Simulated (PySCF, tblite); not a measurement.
# C₈H₉B: geometry, infrared bands and NMR shifts

Wanted: the infrared bands and NMR shifts of C₈H₉B (`BCC#C/C=C(/C)C#C`), by calculation.

Programs: tblite 0.8.0 and PySCF 2.14.0, with density-fitted response routines of our own. Each step states its level of theory. These are calculated values for one molecule in the gas phase, unless marked as measured. Atoms are numbered from 0 throughout.

### Step 1. Starting geometry

18 atoms, charge 0, multiplicity 1; geometry from: force field or distance geometry start.

Bonds of the start (Å): B0–C1 1.59, C1–C2 1.46, C2–C3 1.22, C3–C4 1.45, C4–C5 1.33, C5–C6 1.48, C5–C7 1.43, C7–C8 1.22, B0–H9 1.18, B0–H10 1.15, C1–H11 1.12, C1–H12 1.11, C4–H13 1.09, C6–H14 1.12, C6–H15 1.11, C6–H16 1.11, C8–H17 1.06.

### Step 2. Geometry optimisation with GFN2-xTB

Job settings and geometry (Å):

```
{"job": {"kind": "relax", "xc": "GFN2-xTB", "basis": "xTB"}, "charge": 0, "multiplicity": 1}
B      3.950400     0.352300     0.277100
C      2.842800    -0.703900    -0.161100
C      1.534000    -0.078300    -0.013700
C      0.441700     0.459400     0.079400
C     -0.861000     1.084100     0.204800
C     -1.964400     0.347200     0.134800
C     -3.309900     0.947800     0.240000
C     -1.857700    -1.072100    -0.031100
C     -1.765800    -2.277900    -0.163300
H      3.894800     1.442200    -0.177700
H      4.778800     0.022900     1.010000
H      3.054300    -0.972900    -1.226800
H      2.915900    -1.649700     0.407000
H     -0.909800     2.164800     0.325300
H     -4.047900     0.110100     0.221300
H     -3.545600     1.583300    -0.636400
H     -3.458800     1.580900     1.139800
H     -1.700400    -3.333800    -0.265500
```

Launch:

```
> OMP_NUM_THREADS=1 python probes_run.py task.json out
```

This one command runs all jobs of the session in turn.

What it wrote:

```text
step      E/eV     max force
  0    -619.71584    2.124
  1    -619.78447    2.536
  2    -619.81636    1.779
  3    -619.86501    0.581
  4    -619.88266    0.719
  5    -619.89321    1.442
  6    -619.90619    0.293
  7    -619.90891    0.157
  8    -619.91277    0.229
  9    -619.91515    0.166
 10    -619.91627    0.092
 11    -619.91718    0.087
 12    -619.91810    0.133
 13    -619.91887    0.104
 14    -619.91934    0.056
 15    -619.91968    0.056
 16    -619.92012    0.104
 17    -619.92073    0.128
 18    -619.92144    0.100
 19    -619.92213    0.067
 20    -619.92279    0.072
 21    -619.92358    0.121
 22    -619.92457    0.147
 23    -619.92558    0.110
 24    -619.92636    0.055
 25    -619.92695    0.064
 26    -619.92761    0.092
 27    -619.92854    0.125
 28    -619.92963    0.126
 29    -619.93073    0.102
 30    -619.93185    0.088
 31    -619.93307    0.101
 32    -619.93444    0.105
 33    -619.93590    0.101
 34    -619.93733    0.097
 35    -619.93871    0.097
 36    -619.94010    0.086
 37    -619.94146    0.100
 38    -619.94252    0.074
 39    -619.94315    0.059
 40    -619.94358    0.051
 41    -619.94401    0.049
 42    -619.94443    0.063
 43    -619.94491    0.072
 44    -619.94542    0.065
 45    -619.94635    0.075
 46    -619.94698    0.077
 47    -619.94805    0.095
 48    -619.94880    0.116
 49    -619.94970    0.121
 50    -619.95069    0.109
 51    -619.95205    0.092
 52    -619.95367    0.101
 53    -619.95536    0.089
 54    -619.95638    0.188
 55    -619.95359    0.274
 56    -619.95834    0.084
 57    -619.95897    0.065
 58    -619.95975    0.040
 59    -619.95988    0.027
 60    -619.96024    0.051
 61    -619.96072    0.088
 62    -619.96156    0.110
 63    -619.96242    0.082
 64    -619.96301    0.065
 65    -619.96396    0.092
 66    -619.96470    0.124
 67    -619.96528    0.084
 68    -619.96581    0.074
 69    -619.96626    0.051
 70    -619.96673    0.057
 71    -619.96696    0.053
 72    -619.96727    0.041
 73    -619.96743    0.043
 74    -619.96763    0.041
 75    -619.96786    0.048
 76    -619.96812    0.049
 77    -619.96835    0.033
 78    -619.96855    0.033
 79    -619.96880    0.043
 80    -619.96915    0.047
 81    -619.96961    0.053
 82    -619.97003    0.054
 83    -619.97036    0.059
 84    -619.97056    0.067
 85    -619.97087    0.065
 86    -619.97119    0.041
 87    -619.97148    0.036
 88    -619.97162    0.032
 89    -619.97186    0.055
 90    -619.97225    0.076
 91    -619.97296    0.085
 92    -619.97398    0.104
 93    -619.97376    0.172
 94    -619.97535    0.091
 95    -619.97578    0.055
 96    -619.97671    0.094
 97    -619.97738    0.052
 98    -619.97854    0.058
 99    -619.97922    0.055
100    -619.97963    0.060
101    -619.98008    0.064
102    -619.98080    0.057
103    -619.98132    0.043
104    -619.98169    0.045
105    -619.98193    0.058
106    -619.98238    0.060
107    -619.98316    0.135
108    -619.98382    0.135
109    -619.98432    0.156
110    -619.98470    0.063
111    -619.98479    0.034
112    -619.98495    0.053
113    -619.98515    0.049
114    -619.98558    0.050
115    -619.98597    0.052
116    -619.98634    0.045
117    -619.98675    0.045
118    -619.98725    0.062
119    -619.98788    0.063
120    -619.98868    0.068
121    -619.98957    0.058
122    -619.99044    0.065
123    -619.99063    0.125
124    -619.99149    0.050
125    -619.99180    0.037
126    -619.99209    0.039
127    -619.99224    0.039
128    -619.99242    0.040
129    -619.99254    0.032
130    -619.99271    0.032
131    -619.99291    0.030
132    -619.99318    0.031
133    -619.99347    0.042
134    -619.99374    0.039
135    -619.99394    0.029
136    -619.99404    0.026
137    -619.99415    0.025
138    -619.99420    0.019
139    -619.99428    0.013
140    -619.99433    0.012
141    -619.99437    0.013
142    -619.99442    0.012
143    -619.99446    0.009
```

Relaxation path: (not every step is listed)

```tsv
step	energy from step 0 (eV)	largest force (eV/Å)
0	0.0000	2.1243
1	-0.0686	2.5360
2	-0.1005	1.7791
3	-0.1492	0.5814
4	-0.1668	0.7192
5	-0.1774	1.4417
6	-0.1904	0.2931
7	-0.1931	0.1574
8	-0.1969	0.2288
21	-0.2077	0.1208
34	-0.2215	0.0974
47	-0.2322	0.0947
60	-0.2444	0.0507
73	-0.2516	0.0431
86	-0.2554	0.0410
99	-0.2634	0.0547
112	-0.2691	0.0526
125	-0.2760	0.0366
138	-0.2784	0.0194
139	-0.2784	0.0125
140	-0.2785	0.0121
141	-0.2785	0.0135
142	-0.2786	0.0122
143	-0.2786	0.0090
```

Distances of close pairs at the start and the end, largest changes first:

```tsv
bond	before (Å)	after (Å)	change (Å)
C3–C4	1.450	1.406	-0.045
C6–H14	1.117	1.090	-0.026
C6–H16	1.110	1.088	-0.023
C5–C6	1.477	1.499	+0.022
C1–H11	1.119	1.098	-0.021
B0–C1	1.592	1.572	-0.020
C5–C7	1.433	1.413	-0.020
C6–H15	1.108	1.090	-0.017
```

The next job starts from the end point, and lists it.

### Step 3. Infrared spectrum with GFN2-xTB

Job settings and geometry (Å):

```
{"job": {"kind": "ir", "xc": "GFN2-xTB", "basis": "xTB"}, "charge": 0, "multiplicity": 1}
B      4.081042     0.366100     0.274201
C      2.873422    -0.582594    -0.061829
C      1.545598    -0.019700     0.053979
C      0.440512     0.450453     0.148571
C     -0.844690     1.010930     0.247796
C     -1.978384     0.300229     0.114288
C     -3.342682     0.914439     0.206956
C     -1.940637    -1.090757    -0.132053
C     -1.947063    -2.274016    -0.339748
H      3.918027     1.489053     0.552499
H      5.162431    -0.078736     0.229388
H      3.000683    -0.950637    -1.088665
H      2.925974    -1.483957     0.561437
H     -0.891068     2.077074     0.436237
H     -3.920151     0.435044     0.997735
H     -3.882191     0.770210    -0.729647
H     -3.275035     1.980009     0.414559
H     -1.934545    -3.306828    -0.522001
```

What it wrote:

```text
mode    cm-1     km/mol
  1     -18.9      1.17
  2      56.3      0.62
  3      86.7      1.56
  4     110.7      2.14
  5     117.4      3.51
  6     124.5      1.13
  7     175.4      0.12
  8     229.2      0.35
  9     246.3      5.50
 10     299.2      0.24
 11     380.7      0.07
 12     389.8      0.25
 13     428.2      0.56
 14     500.2      8.32
 15     536.8      4.26
 16     550.4      0.54
 17     648.9     11.48
 18     667.6     10.19
 19     744.1      0.26
 20     812.3      0.68
 21     821.4      0.62
 22     855.2    230.35
 23     901.5     13.79
 24     960.5     16.89
 25    1019.6     26.26
 26    1026.5      7.44
 27    1086.4      5.25
 28    1176.4     27.72
 29    1188.0     48.39
 30    1212.7     39.08
 31    1270.2     22.29
 32    1330.6      5.03
 33    1397.6     22.58
 34    1400.7      1.75
 35    1472.1      3.87
 36    1482.8      6.89
 37    1634.2      3.41
 38    2245.7      2.68
 39    2357.2     65.73
 40    2639.5    143.55
 41    2680.9    114.54
 42    2891.1     20.95
 43    2921.6     41.83
 44    2996.4     28.02
 45    3011.9     32.87
 46    3031.5     17.86
 47    3038.3     62.00
 48    3395.7      2.06
```

Which atoms move in the most intense modes:

```tsv
cm⁻¹	km/mol	atoms
855	230.3	H9 30 %, B0 26 %, H10 25 %, C1 10 %
1188	48.4	H10 38 %, H9 27 %, B0 15 %
1213	39.1	H12 20 %, H11 15 %, C2 10 %
2357	65.7	C2 49 %, C3 49 %
2640	143.6	H10 70 %, H9 26 %
2681	114.5	H9 67 %, H10 22 %, B0 11 %
2922	41.8	H12 66 %, H11 29 %
3038	62.0	H16 81 %, H13 12 %
```

### Step 4. Nuclear shieldings: PBE0/pcSseg-1

The job, as its differences from that of step 3:

```diff
@@ -1,2 +1,2 @@
-{"job": {"kind": "ir", "xc": "GFN2-xTB", "basis": "xTB"}, "charge": 0, "multiplicity": 1}
+{"job": {"kind": "nmr", "xc": "PBE0", "basis": "pcSseg-1"}, "charge": 0, "multiplicity": 1}
 B      4.081042     0.366100     0.274201
```

Method: GIAO PBE0/pcSseg-1 NMR shielding, non-relativistic, gas phase.

What it wrote:

```text
coarse grid: 15360 points
cycle   1  E = -334.3705551553  dE =  1.227e+00  |g| = 4.552e-01  |ddm| = 4.424e+00
cycle   2  E = -334.3869722819  dE = -1.642e-02  |g| = 3.889e-01  |ddm| = 1.282e+00
cycle   3  E = -334.4265997946  dE = -3.963e-02  |g| = 6.369e-02  |ddm| = 5.622e-01
cycle   4  E = -334.4272888299  dE = -6.890e-04  |g| = 3.605e-02  |ddm| = 9.248e-02
cycle   5  E = -334.4275926486  dE = -3.038e-04  |g| = 1.188e-02  |ddm| = 4.141e-02
cycle   6  E = -334.4276248305  dE = -3.218e-05  |g| = 4.306e-03  |ddm| = 1.350e-02
cycle   7  E = -334.4276288548  dE = -4.024e-06  |g| = 1.759e-03  |ddm| = 4.695e-03
final grid: 149224 points
cycle   8  E = -334.4825242109  dE = -4.400e-05  |g| = 8.127e-03  |ddm| = 1.081e-01
cycle   9  E = -334.4825041714  dE =  2.004e-05  |g| = 1.201e-02  |ddm| = 2.028e-02
cycle  10  E = -334.4825381714  dE = -3.400e-05  |g| = 4.000e-03  |ddm| = 1.219e-02
cycle  11  E = -334.4825422015  dE = -4.030e-06  |g| = 3.977e-04  |ddm| = 3.245e-03
cycle  12  E = -334.4825422323  dE = -3.085e-08  |g| = 1.995e-04  |ddm| = 5.744e-04
cycle  13  E = -334.4825422420  dE = -9.731e-09  |g| = 6.380e-05  |ddm| = 2.314e-04
cycle  14  E = -334.4825422430  dE = -9.383e-10  |g| = 1.912e-05  |ddm| = 7.081e-05
converged SCF energy = -334.4825422430

GIAO shielding tensors (ppm)
atom      isotropic    diamagn.    paramagn.     s11        s22        s33       span
  0 B        8.734     189.192    -180.458    -63.186    -36.323    125.710    188.896
  1 C      162.218     256.369     -94.151    135.471    170.975    180.208     44.737
  2 C       77.566     267.851    -190.285      0.771     28.416    203.510    202.740
  3 C      103.626     252.256    -148.631     12.678     25.457    272.741    260.062
  4 C       60.425     263.425    -203.000    -49.345     84.892    145.728    195.072
  5 C       50.593     263.583    -212.990    -64.576     62.441    153.916    218.492
  6 C      160.755     243.719     -82.964    147.237    147.595    187.434     40.196
  7 C       99.020     251.033    -152.013     -3.143      0.371    299.830    302.973
  8 C       92.107     263.382    -171.276     38.352     49.339    188.628    150.276
  9 H       23.633      28.093      -4.460     15.465     27.261     28.173     12.707
 10 H       23.821      27.766      -3.945     16.676     26.909     27.878     11.202
 11 H       28.768      30.685      -1.917     22.839     28.661     34.805     11.966
 12 H       28.584      30.873      -2.288     22.725     28.554     34.475     11.750
 13 H       25.627      33.515      -7.888     22.293     25.398     29.188      6.895
 14 H       29.614      25.759       3.855     25.804     27.940     35.097      9.293
 15 H       29.601      25.916       3.684     25.828     27.868     35.107      9.279
 16 H       29.887      28.263       1.623     25.870     28.822     34.969      9.099
 17 H       28.593      36.329      -7.736     24.680     25.554     35.544     10.864
```

Run time: 2.1 min. Hardware: 1 thread of Intel Xeon at 2.50GHz, shared host; peak memory 0.91 GiB.

The references, computed at this level on geometries of the same kind, shield at (ppm): ¹H TMS 31.72, ¹³C TMS 186.9, ¹¹B BF3·OEt2 100.1. Their shielding less the atom's gives the shift. The references are single molecules in the gas phase. Atoms listed in one row are averaged.

```tsv
atoms	environment	σ (ppm)	δ (ppm)	δ scaled to CDCl3
C5	fully substituted alkene carbon	50.6	136.3	131.1
C4	alkene CH	60.4	126.5	121.5
C2	alkyne carbon	77.6	109.4	104.8
C8	terminal alkyne carbon	92.1	94.8	90.6
C7	alkyne carbon	99.0	87.9	83.9
C3	alkyne carbon	103.6	83.3	79.4
C6	allylic methyl carbon	160.8	26.2	23.6
C1	propargylic sp3 CH2 bonded to B	162.2	24.7	22.2
H9, H10	hydrogen on a boron bonded to C	23.73	7.99	–
H13	hydrogen on an alkene CH	25.63	6.09	5.85
H17	hydrogen on a terminal alkyne carbon	28.59	3.12	3.05
H11, H12	hydrogen on a propargylic sp3 CH2 bonded to B	28.68	3.04	2.97
H14, H15, H16	hydrogen on an allylic methyl carbon	29.70	2.02	2.01
B0	boron bonded to C, 2 H	8.7	91.3	–
```

The scaled column applies a straight-line fit of computed shieldings to shifts measured in CDCl3 (root-mean-square error 0.16 ppm for H, 1.9 ppm for C).

The run also stored atomic charges by several schemes (e):

```tsv
atoms	Mulliken	IAO	Hirshfeld	ESP fit
B0	0.24	0.11	0.18	0.50
C1	-0.44	-0.43	-0.12	-0.34
C2	-0.09	-0.03	-0.04	0.09
C3	0.08	-0.08	-0.07	-0.27
C4	-0.13	-0.16	-0.04	-0.15
C5	-0.39	0.01	0.02	0.21
C6	-0.14	-0.42	-0.11	-0.59
C7	0.42	-0.02	-0.04	0.06
C8	-0.42	-0.23	-0.11	-0.45
```

Mayer bond orders: B0–C1 0.96, C1–C2 1.18, C2–C3 2.32, C3–C4 1.15, C4–C5 1.75, C5–C6 1.07, C5–C7 1.05, C7–C8 2.32.

Orbitals, density, ELF and potential are computed afterwards from the orbital file.

Frontier orbitals at PBE0/pcSseg-1, with the share of their density that lies nearest to each atom:

```tsv
orbital	energy (eV)	lies on
HOMO	-6.32	C2, C5 about 20 % each; C4, C8 about 15 % each; C3 12 %
LUMO	-1.60	B0 54 %; H9, H10 about 16 % each
```

ELF in a plane through or near 14 of the atoms.

Ten even steps from ' ' (0.00) to '@' (1.00):
```
                                                        
                                                        
                                                        
                                                        
                                                        
          --@@@@##          ++@@@@    %%@@--            
          ##@@@@@@    ..    ##@@@@::==@@@@%%            
      ..::++@@@@%%  ::**++--==%%%%..--@@@@==            
    ..@@@@%%..--==  ++%%##++%%%%**++##....==            
    ==@@@@@@..--%%**++--==::%%++%%==@@==++**..          
    ::@@@@@@==##..--%%==%%##--  **%%++..::..            
      ==##--  --##**==++**::  --++--**..                
              --##**    ..    ####--##++..              
                ....        --**==--##**--              
                            ::++%%****==..              
                              **@@@@@@..                
                              ==@@@@##                  
                                ::--                    
                                                        
                                                        
```
The map spans 15.5 Å across and 12.1 Å up, centred on the molecule. Atoms in the plane (x, y in Å): B0 (-4.1, 0.6), C1 (-2.9, -0.5), C2 (-1.5, 0.1), C3 (-0.4, 0.5), C4 (0.9, 1.0), C5 (2.0, 0.2), C6 (3.4, 0.8), C7 (1.9, -1.2), C8 (1.8, -2.4), H9 (-3.8, 1.7), H10 (-5.2, 0.2), H13 (1.0, 2.1), H16 (3.4, 1.8), H17 (1.8, -3.5).

On the surface of density 0.002 e/bohr³ the electrostatic potential runs from -1.17 V near C7 to 1.51 V near B0.

### Step 5. Outcome

```
                                                              quantity                                                  value
                             strongest single infrared mode (GFN2-xTB)                                   855 cm⁻¹, 230 km/mol
                                          zero-point energy (GFN2-xTB)                                          83.7 kcal/mol
                                ¹³C shifts against TMS (PBE0/pcSseg-1)  136.3, 126.5, 109.4, 94.8, 87.9, 83.3, 26.2, 24.7 ppm
¹H shifts against TMS (PBE0/pcSseg-1, means over atoms taken as alike)                       7.99, 6.09, 3.12, 3.04, 2.02 ppm
                           ¹¹B shifts against BF3·OEt2 (PBE0/pcSseg-1)                                               91.3 ppm
                                 surface potential, least and greatest                                     -1.17 V and 1.51 V
```

Relaxing lowered the energy by 0.279 eV in 143 steps; the close pair that moved most is C3–C4, from 1.450 to 1.406 Å. The lowest mode is slightly imaginary (19i cm⁻¹), a soft motion within the noise of the Hessian, so the minimum is not strictly shown. The strongest single mode, at 855 cm⁻¹, moves mainly H9, B0 and H10. Unscaled tight-binding wavenumbers are off by several per cent, some by more. Its intensities can rank the bands wrongly. At PBE0/pcSseg-1: The largest span, 303 ppm, is at C7, where the paramagnetic term is -152 ppm. At PBE0/pcSseg-1, counted by nearest atom on the grid, the HOMO lies on C2, C5 about 20 % each; C4, C8 about 15 % each, the LUMO on B0 54 %; H9, H10 about 16 % each.
